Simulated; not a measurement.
# AlCo3: one candidate structure, part 2 of 2

Where does AlCo3 go from the start given, A15 type (Pm-3n, No. 223)?

DFT r2SCAN, scalar-relativistic, plane waves, PAW. The steps go on from the part before.

## (3) The relaxation

The input, input.yaml:

```yaml
crystal:
  lattice:
    - [4.5281140727, 0.0, 0.0]
    - [0.0, 4.5281140727, 0.0]
    - [0.0, 0.0, 4.5281140727]
  atoms:
    - { symbol: Al, position: [0.0, 0.0, 0.0], spin: -0.11 }
    - { symbol: Al, position: [0.5, 0.5, 0.5], spin: -0.11 }
    - { symbol: Co, position: [0.0, 0.5, 0.25], spin: 1.91 }
    - { symbol: Co, position: [0.0, 0.5, 0.75], spin: 1.91 }
    - { symbol: Co, position: [0.25, 0.0, 0.5], spin: 1.91 }
    - { symbol: Co, position: [0.75, 0.0, 0.5], spin: 1.91 }
    - { symbol: Co, position: [0.5, 0.75, 0.0], spin: 1.91 }
    - { symbol: Co, position: [0.5, 0.25, 0.0], spin: 1.91 }
basis:
  ecutwfc: 500
kpoints:
  mp_grid: { grid: [8, 8, 8] }
hamiltonian:
  xc: r2scan
scf:
  occupations: { method: gaussian, width: 0.1 }
output:
  forces: true
  stress: true
  eigenvalues: true
  populations: true
magnetization:
  spin_polarized: true
relax:
  adjacent_minimum: "off"
  f_tol: 0.01
  max_steps: 80
  cell: { stress_tol: 0.05 }
```

Launch:

```
dft run input.yaml --threads 1 --pin off --max-ram 3072MiB --backend cpu --events-out ev --progress --plain --runs-dir out
```

Log:

```text
Warning: RAYON_NUM_THREADS=1 ignored (pool sized by the plan → 1); use --threads N
Engine: dft, x86_64-unknown-linux-gnu
Pseudopotentials: kind: paw
Pseudopotential: Al, paw, valence charge 3, recommended cutoff 500 eV (meta_gga), Al.paw
Pseudopotential: Co, paw, valence charge 17, recommended cutoff 500 eV (meta_gga), Co.paw
Functional definition: r2SCAN
  parameter k0 = 0.174
  parameter k1 = 0.065
  parameter a1 = 4.9479
  exchange = r2scan_x(k0 = k0, k1 = k1, a1 = a1)
  correlation = r2scan_c
Crystal: 8 atoms, lattice volume = 92.844 Å³
Basis set: ecut = 500 eV, 2373 PW (Γ), exchange–correlation on 144×144×144 points (64 copies of the dense FFT grid, shifted against one another)
Bands: 72, of which v1, the nominal top of the filled ones, is band 54 counted from 1 (53 counted from 0)
Symmetry: 48 space group operations
Space group: Pm-3n (ITA 223), of the structure as read, at distance tolerance 4.5e-5 Å
Magnetic group: BNS 223.104 (UNI 1606), of the structure as read, at distance tolerance 4.5e-5 Å
k-points: 35 of 512
Non-local potential: Al, projectors of the file, l = 0: 2, l = 1: 2, l = 2: 1
Non-local potential: Co, projectors of the file, l = 0: 3, l = 1: 2, l = 2: 3, l = 3: 1
PAW form: soft (Blöchl's): semilocal exchange-correlation on the pseudo side does not see the compensation charge
PAW frozen core: Al, regenerated for the run's functional (the file was generated under x = pbe(κ = 0.804, μ = 0.2195149727645171), c = pbe(β = 0.06672455060314922))
PAW frozen core: Co, regenerated for the run's functional (the file was generated under x = pbe(κ = 0.804, μ = 0.2195149727645171), c = pbe(β = 0.06672455060314922))
PAW one-centre angular grid: Al, 302 points (default); XC on 160 Gauss nodes
PAW one-centre angular grid: Co, 590 points (default); XC on 160 Gauss nodes
Initial density: superposition of atomic densities (chi_scale 0.1, normalization cell)
Starting moments: Σ|m| = 11.68 μB on 8 of 8 sites
Initial wavefunctions: pseudopotential atomic-orbital guess
Functional: x = r2scan, c = r2scan; τ floored in thin density (d = 2e-4 eV/Å³)
SCF iter   1: F=—  HF=-31863.665732 eV  |F-HF|=—  |Δ(HF+E_count)|=         —  Δρ=8.74e-2 (↑1.33e-2 ↓8.74e-2)  dr2=4.15e0  dr2_τ=6.21e-2  dr2_m=1.73e0  M=11.704 μB ∫|m|=12.376 μB  β_m=1.00  ethr=3.10e-3  ⟨swp⟩=5.4  Hψ=18167  notcnv=0  defer=49
Mixer restart at iter 1: flushing history
preconditioner: auto → Kerker (q_TF=auto, 2.798 Å⁻¹)  [metal: Δε(μ)=0.003 eV  Ē_g=7.989 eV  σ=0.100 eV  W_gap=0.02  n_scr=32 (ndim 8)  ℏωp=29.9 eV  f_vac=0.000  D(μ)=6.31/eV (n_scr^D=80)]
spin=Collinear: Kerker preconditioning applied to the charge; magnetization (m = ρ↑ − ρ↓) channel mixes plain (no charge-response kernel on spin).
SCF iter   2: F=—  HF=-31865.054875 eV  |F-HF|=—  |Δ(HF+E_count)|=    1.39e0  Δρ=1.78e-2 (↑1.18e-2 ↓1.78e-2)  dr2=5.78e-1  dr2_τ=3.27e-2  dr2_m=2.84e-2  M=11.379 μB ∫|m|=12.557 μB  β_m=1.00  ethr=3.10e-3  ⟨swp⟩=2.5  Hψ=8397  notcnv=0  defer=551  κ⁻¹=1.0e0(r=1)
SCF iter   3: F=—  HF=-31867.764269 eV  |F-HF|=—  |Δ(HF+E_count)|=    2.71e0  Δρ=1.33e-2 (↑1.04e-2 ↓1.33e-2)  dr2=4.30e-1  dr2_τ=3.04e-3  dr2_m=5.75e-3  M=11.092 μB ∫|m|=12.522 μB  β_m=1.00  ethr=5.35e-4  ⟨swp⟩=2.0  Hψ=5808  notcnv=0  defer=551  κ⁻¹=1.6e-2(r=2)
SCF iter   4: F=—  HF=-31869.505926 eV  |F-HF|=—  |Δ(HF+E_count)|=    1.74e0  Δρ=1.12e-2 (↑8.75e-3 ↓1.12e-2)  dr2=3.59e-1  dr2_τ=1.50e-3  dr2_m=2.75e-3  M=10.886 μB ∫|m|=12.410 μB  β_m=1.00  ethr=3.98e-4  ⟨swp⟩=2.5  Hψ=7498  notcnv=0  defer=551  κ⁻¹=3.1e-3(r=3)
SCF iter   5: F=—  HF=-31870.987026 eV  |F-HF|=—  |Δ(HF+E_count)|=    1.48e0  Δρ=6.58e-3 (↑4.92e-3 ↓6.58e-3)  dr2=1.71e-1  dr2_τ=4.45e-4  dr2_m=1.98e-3  M=10.419 μB ∫|m|=12.108 μB  β_m=1.00  ethr=3.32e-4  ⟨swp⟩=3.1  Hψ=10210  notcnv=0  defer=546  κ⁻¹=8.5e-4(r=4)
SCF iter   6: F=—  HF=-31870.953512 eV  |F-HF|=—  |Δ(HF+E_count)|=         —  Δρ=3.67e-3 (↑3.67e-3 ↓3.31e-3)  dr2=3.02e-2  dr2_τ=7.17e-4  dr2_m=9.27e-4  M=10.062 μB ∫|m|=11.795 μB  β_m=1.00  ethr=1.58e-4  ⟨swp⟩=2.0  Hψ=8024  notcnv=0  defer=560
Mixer restart at iter 6: flushing history
SCF iter   7: F=—  HF=-31870.963411 eV  |F-HF|=—  |Δ(HF+E_count)|=   9.90e-3  Δρ=2.92e-3 (↑2.76e-3 ↓2.92e-3)  dr2=1.77e-2  dr2_τ=4.06e-4  dr2_m=3.16e-5  M=10.079 μB ∫|m|=11.803 μB  β_m=1.00  ethr=2.79e-5  ⟨swp⟩=1.5  Hψ=5765  notcnv=0  defer=560  κ⁻¹=1.0e0(r=1)
SCF iter   8: F=—  HF=-31870.981579 eV  |F-HF|=—  |Δ(HF+E_count)|=   1.82e-2  Δρ=2.38e-3 (↑1.66e-3 ↓2.38e-3)  dr2=6.68e-3  dr2_τ=2.02e-4  dr2_m=1.92e-4  M=10.127 μB ∫|m|=11.833 μB  β_m=1.00  ethr=1.64e-5  ⟨swp⟩=2.0  Hψ=8479  notcnv=0  defer=560  κ⁻¹=7.0e-2(r=2)
SCF iter   9: F=—  HF=-31870.987783 eV  |F-HF|=—  |Δ(HF+E_count)|=   6.20e-3  Δρ=1.44e-3 (↑1.33e-3 ↓1.44e-3)  dr2=3.64e-3  dr2_τ=1.15e-4  dr2_m=3.10e-6  M=10.151 μB ∫|m|=11.853 μB  β_m=1.00  ethr=6.18e-6  ⟨swp⟩=2.0  Hψ=7943  notcnv=0  defer=560  κ⁻¹=1.6e-2(r=3)
SCF iter  10: F=—  HF=-31870.989701 eV  |F-HF|=—  |Δ(HF+E_count)|=   1.92e-3  Δρ=2.81e-4 (↑2.76e-4 ↓2.81e-4)  dr2=1.38e-4  dr2_τ=5.70e-6  dr2_m=1.40e-5  M=10.175 μB ∫|m|=11.877 μB  β_m=1.00  ethr=3.37e-6  ⟨swp⟩=2.0  Hψ=8836  notcnv=0  defer=560  κ⁻¹=4.3e-3(r=4)
SCF iter  11: F=—  HF=-31870.989676 eV  |F-HF|=—  |Δ(HF+E_count)|=   2.50e-5  Δρ=2.29e-4 (↑2.29e-4 ↓2.25e-4)  dr2=7.63e-5  dr2_τ=2.62e-6  dr2_m=2.54e-7  M=10.177 μB ∫|m|=11.879 μB  β_m=1.00  ethr=1.28e-7  ⟨swp⟩=2.4  Hψ=6662  notcnv=0  defer=560  κ⁻¹=5.1e-4(r=5)
SCF iter  12: F=—  HF=-31870.989735 eV  |F-HF|=—  |Δ(HF+E_count)|=   5.85e-5  Δρ=2.51e-4 (↑7.17e-5 ↓2.51e-4)  dr2=4.41e-5  dr2_τ=5.60e-7  dr2_m=9.79e-6  M=10.175 μB ∫|m|=11.874 μB  β_m=1.00  ethr=7.07e-8  ⟨swp⟩=2.0  Hψ=8854  notcnv=0  defer=560  κ⁻¹=6.9e-5(r=6)
SCF iter  13: F=—  HF=-31870.989715 eV  |F-HF|=—  |Δ(HF+E_count)|=   1.97e-5  Δρ=1.76e-4 (↑7.56e-5 ↓1.76e-4)  dr2=3.28e-5  dr2_τ=1.15e-7  dr2_m=2.64e-6  M=10.175 μB ∫|m|=11.872 μB  β_m=1.00  ethr=4.08e-8  ⟨swp⟩=2.0  Hψ=8753  notcnv=0  defer=560  κ⁻¹=4.7e-5(r=7)
SCF iter  14: F=—  HF=-31870.989736 eV  |F-HF|=—  |Δ(HF+E_count)|=   2.06e-5  Δρ=4.04e-5 (↑1.78e-5 ↓4.04e-5)  dr2=9.23e-7  dr2_τ=3.76e-8  dr2_m=2.04e-7  M=10.175 μB ∫|m|=11.875 μB  β_m=1.00  ethr=3.03e-8  ⟨swp⟩=2.5  Hψ=7724  notcnv=0  defer=560  κ⁻¹=2.1e-5(r=8)
SCF iter  15: F=—  HF=-31870.989739 eV  |F-HF|=—  |Δ(HF+E_count)|=   3.39e-6  Δρ=2.46e-5 (↑1.19e-5 ↓2.46e-5)  dr2=3.11e-7  dr2_τ=1.44e-8  dr2_m=9.02e-8  M=10.175 μB ∫|m|=11.875 μB  β_m=1.00  ethr=8.54e-10  ⟨swp⟩=2.0  Hψ=7955  notcnv=0  defer=560  κ⁻¹=1.9e-6(r=8)
SCF iter  16: F=—  HF=-31870.989741 eV  |F-HF|=—  |Δ(HF+E_count)|=   2.27e-6  Δρ=9.48e-6 (↑7.24e-6 ↓9.48e-6)  dr2=1.14e-7  dr2_τ=1.96e-9  dr2_m=2.83e-9  M=10.176 μB ∫|m|=11.876 μB  β_m=1.00  ethr=2.88e-10  ⟨swp⟩=2.0  Hψ=8889  notcnv=0  defer=560  κ⁻¹=4.0e-7(r=8)
SCF iter  17: F=—  HF=-31870.989741 eV  |F-HF|=—  |Δ(HF+E_count)|=   3.38e-8  Δρ=1.27e-6 (↑1.27e-6 ↓1.14e-6)  dr2=1.65e-9  dr2_τ=1.41e-10  dr2_m=2.41e-10  M=10.176 μB ∫|m|=11.876 μB  β_m=1.00  ethr=1.06e-10  ⟨swp⟩=2.0  Hψ=7932  notcnv=0  defer=560  κ⁻¹=3.3e-7(r=8)
SCF iter  18: F=—  HF=-31870.989741 eV  |F-HF|=—  |Δ(HF+E_count)|=   2.41e-8  Δρ=9.16e-7 (↑9.16e-7 ↓7.19e-7)  dr2=8.52e-10  dr2_τ=6.70e-11  dr2_m=1.32e-10  M=10.176 μB ∫|m|=11.876 μB  β_m=1.00  ethr=1.53e-12  ⟨swp⟩=2.0  Hψ=8873  notcnv=0  defer=560  κ⁻¹=6.2e-7(r=8)
SCF iter  19: F=-31870.989741 eV  HF=-31870.989741 eV  |F-HF|=2.98e-10  |Δ(HF+E_count)|=   3.76e-8  Δρ=3.83e-7 (↑3.83e-7 ↓2.20e-7)  dr2=9.92e-11  dr2_τ=2.59e-12  dr2_m=3.55e-11  M=10.176 μB ∫|m|=11.876 μB  ethr=1.00e-12  ⟨swp⟩=7.1  Hψ=22115  notcnv=0
SCF 1 converged in 19 iterations: F = -31870.989741 eV  dr2 = 9.92e-11
relax step   1: F+E_penalty+E_count = -31870.98974145 eV  Δ(F+E_penalty+E_count) = +0.000e0 eV  max|allowed force component| = 2.732e-17 eV/Å  Δτ_max = 0.0000 Å  P = -0.711 GPa  Ω = 92.844 Å³  (19 SCF iters, dr2 threshold 1.00e-7 eV, accepted)
[... 20 lines left out ...]
relax step   2: F+E_penalty+E_count = -31870.99058459 eV  Δ(F+E_penalty+E_count) = -8.431e-4 eV  max|allowed force component| = 7.055e-17 eV/Å  Δτ_max = 0.0000 Å  P = -0.281 GPa  Ω = 92.625 Å³  energy of the carried Pulay correction = +1.668e-4 eV  (12 SCF iters, dr2 threshold 8.00e-7 eV, accepted)
[... 16 lines left out ...]
relax step   3: F+E_penalty+E_count = -31870.99081706 eV  Δ(F+E_penalty+E_count) = -2.325e-4 eV  max|allowed force component| = 7.748e-17 eV/Å  Δτ_max = 0.0000 Å  P = +0.002 GPa  Ω = 92.483 Å³  energy of the carried Pulay correction = +2.753e-4 eV  (11 SCF iters, dr2 threshold 1.97e-7 eV, accepted)
[... 17 lines left out ...]
relax step   4: F+E_penalty+E_count = -31870.99055917 eV  Δ(F+E_penalty+E_count) = +2.579e-4 eV  max|allowed force component| = 4.713e-17 eV/Å  Δτ_max = 0.0000 Å  P = -0.002 GPa  Ω = 92.483 Å³  stress off target by 1.65e-3 GPa  SCF on the basis re-selected at this cell (its energy is not comparable with the rows above)  (13 SCF iters)
basis re-selected at this cell: Δ(F+E_penalty+E_count) = +2.579e-4 eV, ΔP = -0.004 GPa vs the last step (what re-selecting the basis moved, of the pressure what is left beyond the Pulay correction that the steps carried, after the strain that the cell walked since its last selection, with what the two solves' SCF thresholds leave and, on support functions, any second-order correction that the steps lacked; it is no measure of the basis error at this ecutwfc). This SCF's stress stands 1.65e-3 GPa from its target on what of the cell is left free (relax.cell.stress_tol is 5.00e-2 GPa) and its largest allowed force component is 4.71e-17 eV/Å (relax.f_tol is 1.00e-2 eV/Å): within both
SCF converged after 13 iterations
Stability not checked: this state was not tested for a lower state beside it, because the mixer in use, unlike msr1, does not test its closes by its own steps (another_mixer; see scf.mixing.algorithm and scf.lower_state_search)
Magnetization: 10.1558 μB (59.0779 up, 48.9221 down)
Absolute magnetization: 11.8515 μB (∫|ρ↑−ρ↓|, with the PAW one-centre terms)
Spin contamination: 0.4007 ħ² per cell (⟨S²⟩ above its minimum at these occupations)
Per-site moments (μB) at R_I (Å): [(-0.08223704703433429, 1.042805715796799), (-0.08223704703433411, 1.042805715796799), (1.8161921408099144, 0.9327137871387874), (1.8161921408099158, 0.9327137871387874), (1.8161921408099169, 0.9327137871387874), (1.8161921408099173, 0.9327137871387874), (1.816192140809916, 0.9327137871387874), (1.816192140809916, 0.9327137871387874)]
Free energy (F): -31870.990559 eV
Harris-Foulkes:  -31870.990559 eV  (|F-HF|=0.00e0)
Internal energy: -31870.955765 eV  (E = F + TS)
E sigma→0 (E₀):  -31870.973162 eV
Entropy (-TS):   -0.034794 eV (-4.349 meV/atom)
Fermi energy:    16.109049 eV
--- Per-component energies (eV) ---
  E_band       = -1839.889385
  E_kinetic    = 2774.495709
  E_local      = -20115.028889  (includes V_loc(G=0)·N_el)
  E_nonlocal   = 2763.637650
  E_hartree    = 8574.036039
  E_xc         = -1020.812443
  E_vxc        = -1444.371396  (∫ρ·V_xc dr)
  E_paw        = -10093.652660  (= ΣΔE_a)
  E_vpaw       = -3057.842893  (= ΣTr[D̂ρ^β])
  E_aug_tail   = 0.000214  (compensation charges beyond the density's cutoff)
  E_vtau       = 91.147847  (kinetic-family band-sum trace: ∫τ·v_τ [+ j·A + Jᵃ·Aᵃ] dr)
  E_ewald      = -14751.739933
  E_core_change = -1.891453  (= ΣΔE_core)
  E_smearing   = -0.034794  (= −TS)
  E_closure    = -0.000000  (closes the sum)
  Σ components = -31870.990559   (vs F -31870.990559, Δ=0.00e0)
--- Forces (eV/Å), atoms counted from 1 ---
  atom   1  Al     0.00000000     0.00000000     0.00000000
  atom   2  Al     0.00000000    -0.00000000    -0.00000000
  atom   3  Co     0.00000000     0.00000000    -0.00000000
  atom   4  Co    -0.00000000    -0.00000000     0.00000000
  atom   5  Co     0.00000000     0.00000000     0.00000000
  atom   6  Co    -0.00000000    -0.00000000    -0.00000000
  atom   7  Co    -0.00000000     0.00000000     0.00000000
  atom   8  Co     0.00000000    -0.00000000    -0.00000000
  max |Σ_I F_I| component: 3.82e-17 eV/Å
--- Stress (GPa, compression-positive) ---
       -0.001655      -0.000000       0.000000
       -0.000000      -0.001655      -0.000000
        0.000000      -0.000000      -0.001655
  P = ⅓ Tr σ = -0.0017 GPa (-0.017 kbar)
--- Band table (eV; the first three rows and the last of 70) ---
  k-point 0 ↑: bands = ["-84.3665", "-84.3545", "-84.3545", "-84.3014", "-84.3014", "-84.3014", "-46.5242", "-46.5242", "-46.4971", "-46.1200", "-46.1200", "-46.1200", "-46.0872", "-46.0872", "-46.0872", "-46.0528", "-46.0528", "-46.0528", "-46.0501", "-46.0501", "-46.0501", "-46.0312", "-46.0312", "-46.0312", "5.4393", "9.6834", "10.7377", "10.7377", "10.7377", "10.7397", "10.7397", "11.2122", "11.2122", "11.2122", "11.3060", "11.8373", "12.0316", "12.0316", "12.0316", "12.2019", "12.2019", "12.2019", "12.7544", "12.7544", "13.7013", "13.7013", "13.7013", "13.7245", "13.7245", "13.8179", "13.8179", "13.8179", "13.8321", "13.8321", "13.8321", "15.8363", "15.8363", "15.9620", "15.9620", "15.9620", "17.2129", "21.3300", "21.3300", "21.3300", "21.9437", "21.9437", "21.9437", "22.3092", "22.3092", "23.9486", "25.6464", "25.6464"]
[... 3 lines left out ...]
--- Relaxed structure (3 steps of the walk, 3 accepted, 1 SCFs on fresh bases) ---
  F+E_penalty+E_count = -31870.99055917 eV   max|allowed force component| = 4.713e-17 eV/Å   (the final SCF, on the basis selected at the relaxed cell)
  cell:  # Å, volume = 92.4833 Å³
    - [4.522248664915333, 2.5679065925163143e-34, 9.62964972193618e-35]
    - [2.246918268451775e-34, 4.522248664915333, -2.0061770254033706e-36]
    - [1.6049416203226964e-34, -2.0061770254033706e-36, 4.522248664915333]
  atoms:
    - { symbol: Al, position: [2.0961762223847907e-35, -8.944054423121366e-36, 6.091925613271518e-37] }
    - { symbol: Al, position: [0.5, 0.5, 0.5] }
    - { symbol: Co, position: [-3.045962806635701e-37, 0.5, 0.25] }
    - { symbol: Co, position: [1.467600261379055e-36, 0.5, 0.75] }
    - { symbol: Co, position: [0.25, 6.659582318144546e-35, 0.5] }
    - { symbol: Co, position: [0.75, -8.071801437584763e-35, 0.5] }
    - { symbol: Co, position: [0.5, 0.75, -4.264347929290063e-36] }
    - { symbol: Co, position: [0.5, 0.25, 1.4952908323484634e-36] }
--- Löwdin populations: 8 sites ---
  site symbol       q [e]    m [muB]
     0     Al      3.8548    -0.1463
     1     Al      3.8548    -0.1463
     2     Co     16.5075     1.7995
     3     Co     16.5075     1.7995
     4     Co     16.5075     1.7995
     5     Co     16.5075     1.7995
     6     Co     16.5075     1.7995
     7     Co     16.5075     1.7995
  spilling = 0.011533 (of n_electrons = 108.000000)
```

Wall time 3.1 min (1 thread of Intel Xeon 6975P-C (Granite Rapids), shared host); peak memory 0.95 GiB.

The steps of the relaxation:

| step | E - E(step 1) (eV/cell) | largest force component (eV/Å) | pressure (GPa) | volume (Å³) |
| --- | --- | --- | --- | --- |
| 1 | 0.0000 | 0.0000 | -0.71 | 92.84 |
| 2 | -0.0008 | 0.0000 | -0.28 | 92.63 |
| 3 | -0.0011 | 0.0000 | 0.00 | 92.48 |
| 4 | -0.0008 | 0.0000 | 0.00 | 92.48 |

Step 1 is the start. Step 4 repeats the geometry before it on a plane-wave basis chosen anew for that cell, so its energy need not be comparable with the rows above.

|  | before | after | change |
| --- | --- | --- | --- |
| a (Å) | 4.528 | 4.522 | -0.1 % |
| b (Å) | 4.528 | 4.522 | -0.1 % |
| c (Å) | 4.528 | 4.522 | -0.1 % |
| volume (Å³/atom) | 11.61 | 11.56 | -0.4 % |
| shortest distance (Å) | 2.264 | 2.261 | -0.1 % |
| space group (0.01 Å) | Pm-3n | Pm-3n | same |

Forces and stress were held to the start's 48 operations: a distortion of lower symmetry was not tested.

Site by site:

```tsv
atom	moment in the atom's sphere (μB)	Löwdin electrons
Al1	-0.08	3.85
Al2	-0.08	3.85
Co3	1.82	16.51
Co4	1.82	16.51
Co5	1.82	16.51
Co6	1.82	16.51
Co7	1.82	16.51
Co8	1.82	16.51
```

The Löwdin counts miss 1.25 of the 108 electrons, which the atomic orbitals do not span, so they are no charges.

## (4) Variant: occupations.method tetrahedron, n_extra_bands 16, accuracy high, ecutwfc left out, width left out

The input, input.yaml:

```yaml
crystal:
  lattice:
    - [4.5222486649, 0.0, 0.0]
    - [0.0, 4.5222486649, 0.0]
    - [0.0, 0.0, 4.5222486649]
  atoms:
    - { symbol: Al, position: [0.0, 0.0, 0.0], spin: -0.11 }
    - { symbol: Al, position: [0.5, 0.5, 0.5], spin: -0.11 }
    - { symbol: Co, position: [0.0, 0.5, 0.25], spin: 1.91 }
    - { symbol: Co, position: [0.0, 0.5, 0.75], spin: 1.91 }
    - { symbol: Co, position: [0.25, 0.0, 0.5], spin: 1.91 }
    - { symbol: Co, position: [0.75, 0.0, 0.5], spin: 1.91 }
    - { symbol: Co, position: [0.5, 0.75, 0.0], spin: 1.91 }
    - { symbol: Co, position: [0.5, 0.25, 0.0], spin: 1.91 }
kpoints:
  mp_grid: { grid: [8, 8, 8] }
hamiltonian:
  xc: r2scan
scf:
  occupations: { method: tetrahedron }
  n_extra_bands: 16
output:
  forces: true
  eigenvalues: true
  stress: true
magnetization:
  spin_polarized: true
accuracy: high
```

Launch:

```
dft run input.yaml --threads 1 --pin off --max-ram 3072MiB --backend cpu --events-out ev --progress --plain --runs-dir out
```

Log, shortened:

```text
Warning: output.forces, output.stress, relax.cell or npt_langevin: where a Kohn–Sham band that disperses or a degenerate level is filled in part under the method tetrahedron, the forces or the stress that this run publishes need not agree with its energy (scf.occupations.method in the [...]
Warning: the band count 70 (scf.n_extra_bands) hosts the net moment |M| = 11.2400 μB (N_el = 108) but caps the reachable moment at 2·n_bands − N_el = 32.0000 μB, below the 72 bands that the automatic rule leaves for it — a moment growing past the seed, or the majority channel's smearing [...]
Warning: RAYON_NUM_THREADS=1 ignored (pool sized by the plan → 1); use --threads N
scf.n_extra_bands = 16 over 54 filled bands (N_el = 108.0): the run solves 70 bands
[...]
[... 4 set-up lines as earlier in the session ...]
[...]
Crystal: 8 atoms, lattice volume = 92.483 Å³
[...]
this state was not tested for a lower state beside it, because cold or Methfessel-Paxton smearing, or corrected tetrahedra, fill the levels in a way that the test cannot read (fill_not_monotonic; see scf.lower_state_search)
SCF converged after 24 iterations
Magnetization: 10.1720 μB (59.0860 up, 48.9140 down)
Absolute magnetization: 11.8533 μB (∫|ρ↑−ρ↓|, with the PAW one-centre terms)
Spin contamination: 0.3979 ħ² per cell (⟨S²⟩ above its minimum at these occupations)
[...]
Free energy (F): -31870.975810 eV
[...]
E sigma→0 (E₀):  -31870.975810 eV
Entropy (-TS):   -0.001866 eV (-0.233 meV/atom)
Fermi energy:    16.120899 eV
[...]
--- Forces (eV/Å), atoms counted from 1 ---
  atom   1  Al    -0.00000000     0.00000000    -0.00000000
  atom   2  Al    -0.00000000     0.00000000     0.00000000
  atom   3  Co    -0.00000000     0.00000000    -0.00000000
  atom   4  Co    -0.00000000     0.00000000    -0.00000000
  atom   5  Co     0.00000000     0.00000000     0.00000000
  atom   6  Co     0.00000000    -0.00000000    -0.00000000
  atom   7  Co    -0.00000000     0.00000000     0.00000000
  atom   8  Co     0.00000000     0.00000000     0.00000000
[...]
--- Stress (GPa, compression-positive) ---
        0.006863       0.000000       0.000000
        0.000000       0.006863       0.000000
        0.000000       0.000000       0.006863
  P = ⅓ Tr σ = 0.0069 GPa (0.069 kbar)
--- Band table (eV; the first three rows and the last of 70) ---
[...]
```

Wall time 67 s (1 thread of Intel Xeon 6975P-C (Granite Rapids), shared host); peak memory 1.2 GiB.

```tsv
run	ending	energy change	pressure (GPa)	gap (eV)	abs. moment (μB)	force (eV/Å)	cycles	time
step 3	converged	0	0.0	0.00	11.85	0.00	-	3.1 min
variant	converged	-0.3 meV/atom (σ→0)	0.0	0.00	11.85	0.00	24	67 s
```

Changing the smearing, band count and accuracy level hardly moves the energy: -0.3 meV/atom.

## (5) Results

This closing draws on all 2 parts. Changes of volume or cell count from the first structure of part 1.

Formation energies count from the elements, computed with the same settings in runs not shown here.

| quantity | value |
| --- | --- |
| cell | a = 4.522 Å, b = 4.522 Å, c = 4.522 Å, α = 90.00°, β = 90.00°, γ = 90.00° |
| space group | Pm-3n (No. 223) |
| volume | 11.56 Å³/atom |
| gap on the mesh | none (metal) |
| formation energy from the elements | -0.124 eV/atom |
| largest moment | 1.82 μB |

**Reading.** The space group stayed Pm-3n, and from the first guess the volume went from 11.61 to 11.56 Å³/atom. With -0.12 eV/atom it lies under the elements, which doesn't yet make it stable against other compounds of them. Other magnetic orders or occupations could lie lower; they were not searched in full.
